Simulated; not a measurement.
# TlCl: how the settings move a single-point run

How sensitive is a single-point run of TlCl to its settings? A reference run comes first, then three runs with altered input.

Program: an electronic-structure code. Level of theory: reference: DFT, HSE06, plane waves, PAW. These are calculated values, not measurements.

1 further run of the same task is left out (for a known fault of the program). Runs told in other sessions of the task aren't counted.

## 1. The starting structure

The structure is cubic, space group Pm-3m (No. 221). Conventional cell: a = 3.839 Å, b = 3.839 Å, c = 3.839 Å, α = 90.00°, β = 90.00°, γ = 90.00°. Around Tl (site symmetry m-3m) lie 8 Cl at 3.32 Å. Around Cl (site symmetry m-3m) lie 8 Tl at 3.32 Å.

As a file:

```cif
data_structure
_symmetry_space_group_name_H-M 'P 1'
_symmetry_Int_Tables_number 1
_cell_length_a 3.8388
_cell_length_b 3.8388
_cell_length_c 3.8388
_cell_angle_alpha 90.000
_cell_angle_beta 90.000
_cell_angle_gamma 90.000
_cell_volume 56.57
loop_
_atom_site_label
_atom_site_type_symbol
_atom_site_fract_x
_atom_site_fract_y
_atom_site_fract_z
_atom_site_occupancy
Tl1 Tl 0.00000 0.00000 0.00000 1
Cl1 Cl 0.50000 0.50000 0.50000 1
```

## 2. Reference

input.yaml

```yaml
crystal:
  lattice:
    - [3.8388256296, 0.0, 0.0]
    - [0.0, 3.8388256296, 0.0]
    - [0.0, 0.0, 3.8388256296]
  atoms:
    - { symbol: Tl, position: [0.0, 0.0, 0.0] }
    - { symbol: Cl, position: [0.5, 0.5, 0.5] }
kpoints:
  mp_grid: { grid: [4, 4, 4] }
hamiltonian:
  xc: hse06
scf:
  occupations: { method: fixed }
  n_extra_bands: 4
output:
  forces: true
  stress: true
  eigenvalues: true
```

Run with:

```console
> dft run input.yaml --threads 4 --pin off --max-ram 3686MiB --backend cpu --events-out ev --progress --plain --runs-dir out
```

The log of the run (excerpt; [...] marks lines left out):

```text
Warning: output.stress: scf.convergence.dr2_threshold = 1e-7 eV (the SCF's general default) is looser than the 2e-10 eV advised for a printed stress (1e-10 eV for each atom of the cell: 2). What an SCF threshold leaves in a stress goes as its square root, and in the free energy as the [...]
Warning: output.stress: scf.exx.energy_threshold = 1e-6 eV is looser than the 2e-8 eV advised for a stress under a hybrid functional (1e-8 eV for each atom of the cell: 2). Every SCF of the exchange loop can meet its threshold on dr2 while the loop round them stops early: no threshold on [...]
Warning: RAYON_NUM_THREADS=4 ignored (pool sized by the plan → 4); use --threads N
scf.n_extra_bands = 4 over 10 filled bands (N_el = 20.0): the run solves 14 bands
[...]
Pseudopotentials: kind: paw
Pseudopotential: Tl, paw, valence charge 13, recommended cutoff 420 eV (normal), Tl.paw
Pseudopotential: Cl, paw, valence charge 7, recommended cutoff 420 eV (normal), Cl.paw
Functional definition: HSE06
[...]
davidson cushion auto → on  (no smearing: the cushion is to keep the highest requested band from converging to the state above it; pin scf.eigensolver.cushion to override)
Crystal: 2 atoms, lattice volume = 56.571 Å³
Basis set: ecut = 420 eV, 1141 PW (Γ), exchange–correlation on 54×54×54 points (8 copies of the dense FFT grid, shifted against one another)
Bands: 14, of which v1, the nominal top of the filled ones, is band 10 counted from 1 (9 counted from 0)
Symmetry: 48 space group operations
Space group: Pm-3m (ITA 221), of the structure as read, at distance tolerance 3.8e-5 Å
k-points: 10 of 64
[...]
SCF iter   1: F=—  HF=-12525.593564 eV  |F-HF|=—  |Δ(HF+E_count)|=         —  Δρ=1.16e-3  dr2=1.11e-3  ethr=1.77e-3  ⟨swp⟩=10.0  Hψ=640  notcnv=0
[...]
SCF 1 stopped early in 2 iterations: F = -12525.593441 eV  dr2 = 1.24e-4
[...]
Frozen-core exchange: fock
[...]
SCF 2 stopped early in 5 iterations: F = -12529.750361 eV  dr2 = 2.15e-6
hybrid outer 1: dexx = +4.347e-3 eV, tail = 9.36e-6 eV
[...]
Frozen-core exchange: fock
[...]
SCF iter   4: F=-12529.750213 eV  HF=-12529.750213 eV  |F-HF|=1.71e-10  |Δ(HF+E_count)|=   1.06e-8  Δρ=2.12e-6  dr2=1.07e-9  ethr=1.30e-10  ⟨swp⟩=3.0  Hψ=396  notcnv=0
[...]
hybrid outer 2: dexx = +2.373e-7 eV, tail = 3.54e-9 eV, Δε = 2.43e-3 eV (about 5.21e-5 eV left of the loop's levels)
the search or the solves at the SCF's close seem to have found levels that the self-consistency loop had missed (the run counts 2). By its estimate they hold under 1e-12 electrons; where the run keeps them, the occupations were computed again with them
hybrid SCF converged: 2 outer / 9 inner (+2 warm-up), last move |dexx| = 2.37e-7 eV, tail = 3.54e-9 eV
Stability not checked: this state was not tested for a lower state beside it, because the functional holds exact exchange (a hybrid, or Hartree-Fock), whose exchange loop this test does not read (fock_operator; see scf.lower_state_search)
Free energy (F): -12529.750213 eV
Frozen-core exchange: fock
[...]
E sigma→0 (E₀):  -12529.750213 eV
Fermi energy:    4.613953 eV
[...]
--- Forces (eV/Å), atoms counted from 1 ---
  atom   1  Tl     0.00000000     0.00000000     0.00000000
  atom   2  Cl     0.00000000    -0.00000000     0.00000000
[...]
--- Stress (GPa, compression-positive) ---
        0.936912       0.000000       0.000000
        0.000000       0.936912       0.000000
        0.000000      -0.000000       0.936912
  P = ⅓ Tr σ = 0.9369 GPa (9.369 kbar)
--- Band table (eV; the first three rows and the last of 10) ---
  k-point 0: bands = ["-10.6849", "-6.6390", "-6.6390", "-6.4057", "-6.4057", "-6.4057", "-0.0831", "2.7354", "2.7354", "2.7354", "13.3551", "13.3551", "13.5748", "13.5748"]
[...]
```

Wall time 10 s (4 threads of Arm Neoverse N1, shared host); peak memory 0.75 GiB.

## 3. Variant: xc r2scan, ecutwfc 500

input.yaml: that of step 2 with these lines changed.

```diff
@@ -11,3 +11,3 @@
 hamiltonian:
-  xc: hse06
+  xc: r2scan
 scf:
@@ -19 +19,3 @@
   eigenvalues: true
+basis:
+  ecutwfc: 500
```

Run with:

```console
> dft run input.yaml --threads 4 --pin off --max-ram 3686MiB --backend cpu --events-out ev --progress --plain --runs-dir out
```

The log of the run (excerpt; [...] marks lines left out):

```text
Warning: RAYON_NUM_THREADS=4 ignored (pool sized by the plan → 4); use --threads N
scf.n_extra_bands = 4 over 10 filled bands (N_el = 20.0): the run solves 14 bands
[...]
[... 1 set-up line as earlier in the session ...]
Pseudopotential: Tl, paw, valence charge 13, recommended cutoff 500 eV (meta_gga), Tl.paw
Pseudopotential: Cl, paw, valence charge 7, recommended cutoff 500 eV (meta_gga), Cl.paw
Functional definition: r2SCAN
[...]
Crystal: 2 atoms, lattice volume = 56.571 Å³
Basis set: ecut = 500 eV, 1365 PW (Γ), exchange–correlation on 120×120×120 points (64 copies of the dense FFT grid, shifted against one another)
Bands: 14, of which v1, the nominal top of the filled ones, is band 10 counted from 1 (9 counted from 0)
[... 2 set-up lines as earlier in the session ...]
k-points: 10 of 64
[...]
SCF iter   1: F=—  HF=-12544.453760 eV  |F-HF|=—  |Δ(HF+E_count)|=         —  Δρ=6.83e-3  dr2=2.05e-2  dr2_τ=2.96e-3  ethr=1.77e-3  ⟨swp⟩=4.8  Hψ=668  notcnv=0  defer=15
[...]
SCF iter   6: F=-12544.449881 eV  HF=-12544.449881 eV  |F-HF|=2.50e-9  |Δ(HF+E_count)|=   2.90e-7  Δρ=3.25e-6  dr2=7.59e-9  dr2_τ=1.21e-9  ethr=5.00e-10  ⟨swp⟩=7.3  Hψ=817  notcnv=0
[...]
SCF converged after 6 iterations
Free energy (F): -12544.449881 eV
[...]
E sigma→0 (E₀):  -12544.449881 eV
Fermi energy:    4.873076 eV
[...]
--- Forces (eV/Å), atoms counted from 1 ---
  atom   1  Tl    -0.00000000    -0.00000000     0.00000000
  atom   2  Cl     0.00000000     0.00000000    -0.00000000
[...]
--- Stress (GPa, compression-positive) ---
        0.065355      -0.000000       0.000000
        0.000000       0.065355       0.000000
        0.000000       0.000000       0.065355
  P = ⅓ Tr σ = 0.0654 GPa (0.654 kbar)
--- Band table (eV; the first three rows and the last of 10) ---
  k-point 0: bands = ["-9.5158", "-5.4434", "-5.4434", "-5.1954", "-5.1954", "-5.1954", "0.3768", "3.2762", "3.2762", "3.2762", "13.1853", "13.1853", "13.1985", "13.1985"]
[...]
```

It took 1.3 s on 4 threads of Arm Neoverse N1, shared host; peak memory 0.41 GiB.

After a change of functional the difference of the totals has no physical meaning; the pressure goes from 0.9 to 0.1 GPa and the gap on the mesh goes from 2.85 to 2.50 eV. The cutoff changed too. Cost: 6 SCF cycles against 11, 1.3 s against 10 s.

## 4. Changing settings: q_mesh [2, 2, 2]

input.yaml: that of step 2 with these lines changed.

```diff
@@ -15,2 +15,3 @@
   n_extra_bands: 4
+  exx: { q_mesh: [2, 2, 2] }
 output:
```

Run with:

```console
> dft run input.yaml --threads 4 --pin off --max-ram 3686MiB --backend cpu --events-out ev --progress --plain --runs-dir out
```

The log of the run (excerpt; [...] marks lines left out):

```text
Warning: scf.exx.q_mesh [2, 2, 2] is not taken up, since a mesh coarser than the k-mesh can give wrong forces and states. The exchange is summed over the k-mesh [4, 4, 4], as with the key left out
Warning: output.stress: scf.convergence.dr2_threshold = 1e-7 eV (the SCF's general default) is looser than the 2e-10 eV advised for a printed stress (1e-10 eV for each atom of the cell: 2). What an SCF threshold leaves in a stress goes as its square root, and in the free energy as the [...]
Warning: output.stress: scf.exx.energy_threshold = 1e-6 eV is looser than the 2e-8 eV advised for a stress under a hybrid functional (1e-8 eV for each atom of the cell: 2). Every SCF of the exchange loop can meet its threshold on dr2 while the loop round them stops early: no threshold on [...]
Warning: RAYON_NUM_THREADS=4 ignored (pool sized by the plan → 4); use --threads N
scf.n_extra_bands = 4 over 10 filled bands (N_el = 20.0): the run solves 14 bands
[...]
[... 4 set-up lines as earlier in the session ...]
[...]
hybrid outer 2: dexx = +2.373e-7 eV, tail = 3.54e-9 eV, Δε = 2.43e-3 eV (about 5.21e-5 eV left of the loop's levels)
the search or the solves at the SCF's close seem to have found levels that the self-consistency loop had missed (the run counts 2). By its estimate they hold under 1e-12 electrons; where the run keeps them, the occupations were computed again with them
hybrid SCF converged: 2 outer / 9 inner (+2 warm-up), last move |dexx| = 2.37e-7 eV, tail = 3.54e-9 eV
Stability not checked: this state was not tested for a lower state beside it, because the functional holds exact exchange (a hybrid, or Hartree-Fock), whose exchange loop this test does not read (fock_operator; see scf.lower_state_search)
Free energy (F): -12529.750213 eV
Frozen-core exchange: fock
[...]
E sigma→0 (E₀):  -12529.750213 eV
Fermi energy:    4.613953 eV
[...]
--- Forces (eV/Å), atoms counted from 1 ---
  atom   1  Tl     0.00000000     0.00000000     0.00000000
  atom   2  Cl     0.00000000    -0.00000000     0.00000000
[...]
--- Stress (GPa, compression-positive) ---
        0.936912       0.000000       0.000000
        0.000000       0.936912       0.000000
        0.000000      -0.000000       0.936912
  P = ⅓ Tr σ = 0.9369 GPa (9.369 kbar)
--- Band table (eV; the first three rows and the last of 10) ---
  k-point 0: bands = ["-10.6849", "-6.6390", "-6.6390", "-6.4057", "-6.4057", "-6.4057", "-0.0831", "2.7354", "2.7354", "2.7354", "13.3551", "13.3551", "13.5748", "13.5748"]
[...]
```

Wall time 10 s (4 threads of Arm Neoverse N1, shared host); peak memory 0.75 GiB.

The log says that the typed q mesh is not taken up, so this run repeats the reference.

## 5. Changing settings: dispersion d3bj

input.yaml: that of step 2 with these lines changed.

```diff
@@ -12,2 +12,3 @@
   xc: hse06
+  dispersion: d3bj
 scf:
```

Run with:

```console
> dft run input.yaml --threads 4 --pin off --max-ram 3686MiB --backend cpu --events-out ev --progress --plain --runs-dir out
```

The log of the run (excerpt; [...] marks lines left out):

```text
Warning: output.stress: scf.convergence.dr2_threshold = 1e-7 eV (the SCF's general default) is looser than the 2e-10 eV advised for a printed stress (1e-10 eV for each atom of the cell: 2). What an SCF threshold leaves in a stress goes as its square root, and in the free energy as the [...]
Warning: output.stress: scf.exx.energy_threshold = 1e-6 eV is looser than the 2e-8 eV advised for a stress under a hybrid functional (1e-8 eV for each atom of the cell: 2). Every SCF of the exchange loop can meet its threshold on dr2 while the loop round them stops early: no threshold on [...]
Warning: RAYON_NUM_THREADS=4 ignored (pool sized by the plan → 4); use --threads N
scf.n_extra_bands = 4 over 10 filled bands (N_el = 20.0): the run solves 14 bands
[...]
[... 4 set-up lines as earlier in the session ...]
[...]
davidson cushion auto → on  (no smearing: the cushion is to keep the highest requested band from converging to the state above it; pin scf.eigensolver.cushion to override)
Crystal: 2 atoms, lattice volume = 56.571 Å³
[...]
WARN: dispersion: an atom stands within reach of a switch of its C6 between two reference coordination numbers of its element: through that C6 alone, e_disp changes by 0.025 eV or more while the distances to its neighbours run over a stretch of 0.05 Å that contains this geometry (sites [...]
the search or the solves at the SCF's close seem to have found levels that the self-consistency loop had missed (the run counts 2). By its estimate they hold under 1e-12 electrons; where the run keeps them, the occupations were computed again with them
hybrid SCF converged: 2 outer / 9 inner (+2 warm-up), last move |dexx| = 2.37e-7 eV, tail = 3.54e-9 eV
Stability not checked: this state was not tested for a lower state beside it, because the functional holds exact exchange (a hybrid, or Hartree-Fock), whose exchange loop this test does not read (fock_operator; see scf.lower_state_search)
Free energy (F): -12530.410314 eV
Frozen-core exchange: fock
[...]
E sigma→0 (E₀):  -12530.410314 eV
Fermi energy:    4.613953 eV
[...]
--- Forces (eV/Å), atoms counted from 1 ---
  atom   1  Tl     0.00000000     0.00000000     0.00000000
  atom   2  Cl     0.00000000    -0.00000000    -0.00000000
[...]
--- Stress (GPa, compression-positive) ---
        0.167478       0.000000       0.000000
        0.000000       0.167478       0.000000
        0.000000      -0.000000       0.167478
  P = ⅓ Tr σ = 0.1675 GPa (1.675 kbar)
--- Band table (eV; the first three rows and the last of 10) ---
  k-point 0: bands = ["-10.6849", "-6.6390", "-6.6390", "-6.4057", "-6.4057", "-6.4057", "-0.0831", "2.7354", "2.7354", "2.7354", "13.3551", "13.3551", "13.5748", "13.5748"]
[...]
```

Wall time 10 s (4 threads of Arm Neoverse N1, shared host); peak memory 0.75 GiB.

The energy moves by -330.1 meV/atom, nearly all of it the dispersion term itself (-330.1 meV/atom); that offset belongs to the model and is no gain or loss of stability; the pressure goes from 0.9 to 0.2 GPa.

## 6. Comparison

| run | ending | energy change | pressure (GPa) | gap (eV) | force (eV/Å) | cycles | time |
| --- | --- | --- | --- | --- | --- | --- | --- |
| reference | converged | 0 | 0.9 | 2.85 | 0.00 | 11 | 10 s |
| 1: xc r2scan, ecutwfc 500 | converged | not comparable | 0.1 | 2.50 | 0.00 | 6 | 1.3 s |
| 2: q_mesh [2, 2, 2] | converged | - | 0.9 | 2.85 | 0.00 | 11 | 10 s |
| 3: dispersion d3bj | converged | -330.1 meV/atom (offset of the dispersion model) | 0.2 | 2.85 | 0.00 | 11 | 10 s |

Residual by cycle in the longest SCF loop of each run; runs are numbered as in the table. The quantity is the density residual dr2, in eV.

```
cycle  reference   run 1    run 2    run 3
    1     0.0169  0.0205   0.0169   0.0169
    2    0.00156  0.0011  0.00156  0.00156
    3     4.7e-4  1.7e-4   4.7e-4   4.7e-4
    4     1.7e-5  1.7e-5   1.7e-5   1.7e-5
    5     2.2e-6  2.8e-7   2.2e-6   2.2e-6
    6          -  7.6e-9        -        -
```

The gap of the reference lacks spin-orbit coupling, though the cell holds Tl.
